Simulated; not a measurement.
# FePt: relaxing cell and atoms and single point, part 2 of 2

Aim: for FePt, 2 runs in a chain (relaxing cell and atoms and single point).

DFT PBE, scalar-relativistic, plane waves, PAW. Earlier steps stand in the parts before.

## (3) Single point

It takes the final geometry of step 2.

File input.yaml:

```yaml
crystal:
  lattice:
    - [5.4388960227, 0.0, 0.0]
    - [0.0, 5.4388960227, 0.0]
    - [0.0, 0.0, 7.6036896109]
  atoms:
    - { symbol: Pt, position: [-0.0076053201, -0.0076053201, -0.005757377], spin: 0.4 }
    - { symbol: Pt, position: [0.2510311087, 0.2510311087, 0.2555961523], spin: 0.4 }
    - { symbol: Fe, position: [-0.0033741716, -0.0033741716, 0.5020515566], spin: 3.0 }
    - { symbol: Pt, position: [0.2519590729, 0.2519590729, 0.7445447179], spin: 0.4 }
    - { symbol: Fe, position: [-0.0048567093, 0.4995331535, -0.0027248701], spin: 3.0 }
    - { symbol: Pt, position: [0.249096973, 0.7489755265, 0.2544863307], spin: 0.4 }
    - { symbol: Fe, position: [-0.0054750334, 0.5063651149, 0.5028959521], spin: 3.0 }
    - { symbol: Pt, position: [0.2593268623, 0.7491408643, 0.7457138261], spin: 0.4 }
    - { symbol: Fe, position: [0.4995331535, -0.0048567093, -0.0027248701], spin: 3.0 }
    - { symbol: Pt, position: [0.7489755265, 0.249096973, 0.2544863307], spin: 0.4 }
    - { symbol: Fe, position: [0.5063651149, -0.0054750334, 0.5028959521], spin: 3.0 }
    - { symbol: Pt, position: [0.7491408643, 0.2593268623, 0.7457138261], spin: 0.4 }
    - { symbol: Fe, position: [0.503472649, 0.503472649, -0.0007482986], spin: 3.0 }
    - { symbol: Pt, position: [0.7468593983, 0.7468593983, 0.253987048], spin: 0.4 }
    - { symbol: Fe, position: [0.5016374583, 0.5016374583, 0.5001057157], spin: 3.0 }
    - { symbol: Fe, position: [0.7539130526, 0.7539130526, 0.7494780076], spin: 3.0 }
magnetization:
  spin_polarized: true
scf:
  occupations: { method: fermi_dirac, width: 0.05 }
output:
  populations: true
  eigenstates:
    nscf_kmesh: { grid: [12, 12, 9] }
    top_band: c120
    magnetocrystalline_anisotropy: { directions: [[0, 0, 1], [1, 0, 0], [0, 1, 0]] }
hamiltonian:
  xc: pbe
kpoints:
  mp_grid: { grid: [8, 8, 6] }
```

Run with:

```
$ dft run input.yaml --threads 8 --pin off --max-ram 16384MiB --backend cpu --events-out ev --progress --plain --runs-dir out
```

What it wrote (excerpt; [...] marks lines left out):

```text
Warning: RAYON_NUM_THREADS=8 ignored (pool sized by the plan → 8); use --threads N
[...]
Pseudopotentials: kind: paw
Pseudopotential: Pt, paw, valence charge 18, recommended cutoff 420 eV (normal), Pt.paw
Pseudopotential: Fe, paw, valence charge 16, recommended cutoff 420 eV (normal), Fe.paw
Functional definition: PBE
[...]
Crystal: 16 atoms, lattice volume = 224.929 Å³
Basis set: ecut = 420 eV, 4389 PW (Γ)
Bands: 180, of which v1, the nominal top of the filled ones, is band 136 counted from 1 (135 counted from 0)
Symmetry: 2 space group operations
Space group: Cm (ITA 8), of the structure as read, at distance tolerance 6.1e-5 Å
Magnetic group: BNS 8.32 (UNI 39), of the structure as read, at distance tolerance 6.1e-5 Å
k-points: 114 of 384 (time reversal used)
[...]
Starting moments: Σ|m| = 27.2 μB on 16 of 16 sites
[...]
Absolute magnetization: 27.4449 μB (∫|ρ↑−ρ↓|, with the PAW one-centre terms)
Spin contamination: 0.7482 ħ² per cell (⟨S²⟩ above its minimum at these occupations)
[...]
Free energy (F): -136030.993570 eV
[...]
E sigma→0 (E₀):  -136030.942620 eV
Entropy (-TS):   -0.101901 eV (-6.369 meV/atom)
Fermi energy:    20.105776 eV
[...]
--- Band table (eV; the first three rows and the last of 228) ---
[...]
--- Löwdin populations: 16 sites ---
  site symbol       q [e]    m [muB]
     0     Pt     18.0127     0.3459
     1     Pt     18.0442     0.3762
     2     Fe     15.5955     2.9687
     3     Pt     18.0176     0.4149
     4     Fe     15.5539     2.9938
     5     Pt     18.0211     0.3717
     6     Fe     15.5929     2.9372
     7     Pt     18.0518     0.4424
     8     Fe     15.5539     2.9938
     9     Pt     18.0211     0.3717
    10     Fe     15.5929     2.9372
    11     Pt     18.0518     0.4424
    12     Fe     15.5747     3.0175
    13     Pt     18.0096     0.3665
    14     Fe     15.6092     2.8726
    15     Fe     15.6334     2.9113
  spilling = 0.011264 (of n_electrons = 272.000000)
```

Run time: 16 min. Hardware: 8 threads of Intel Xeon 6975P-C (Granite Rapids), shared host; peak memory 9.3 GiB.

Site by site:

```tsv
atom	moment in the atom's sphere (μB)	Löwdin electrons
Pt1	0.34	18.01
Pt2	0.36	18.04
Fe3	2.97	15.60
Pt4	0.39	18.02
Fe5	3.01	15.55
Pt6	0.35	18.02
Fe7	2.94	15.59
Pt8	0.40	18.05
Fe9	3.01	15.55
Pt10	0.35	18.02
Fe11	2.94	15.59
Pt12	0.40	18.05
Fe13	3.01	15.57
Pt14	0.34	18.01
Fe15	2.85	15.61
Fe16	2.88	15.63
```

The Löwdin counts miss 3.06 of the 272 electrons, which the atomic orbitals do not span, so they are no charges.

## (4) Results

This closing draws on all 2 parts.

```
step  volume (Å³/atom)  pressure (GPa)  energy above the lowest (meV/atom)  gap on the mesh (eV)  moment (μB/cell)  largest site moment (μB)    time
   2             14.06             0.0                                 0.0                  0.00             26.10                      3.01  12 min
   3             14.06             n/a                                 0.0                  0.00             26.07                      3.01  16 min
```

```
                           quantity                                                                      value
relaxed cell, step 2 (conventional)  a = 7.692 Å, b = 7.692 Å, c = 7.604 Å, α = 90.00°, β = 90.00°, γ = 90.00°
```

**Reading.** The magnetic state reached may not be the lowest one. 
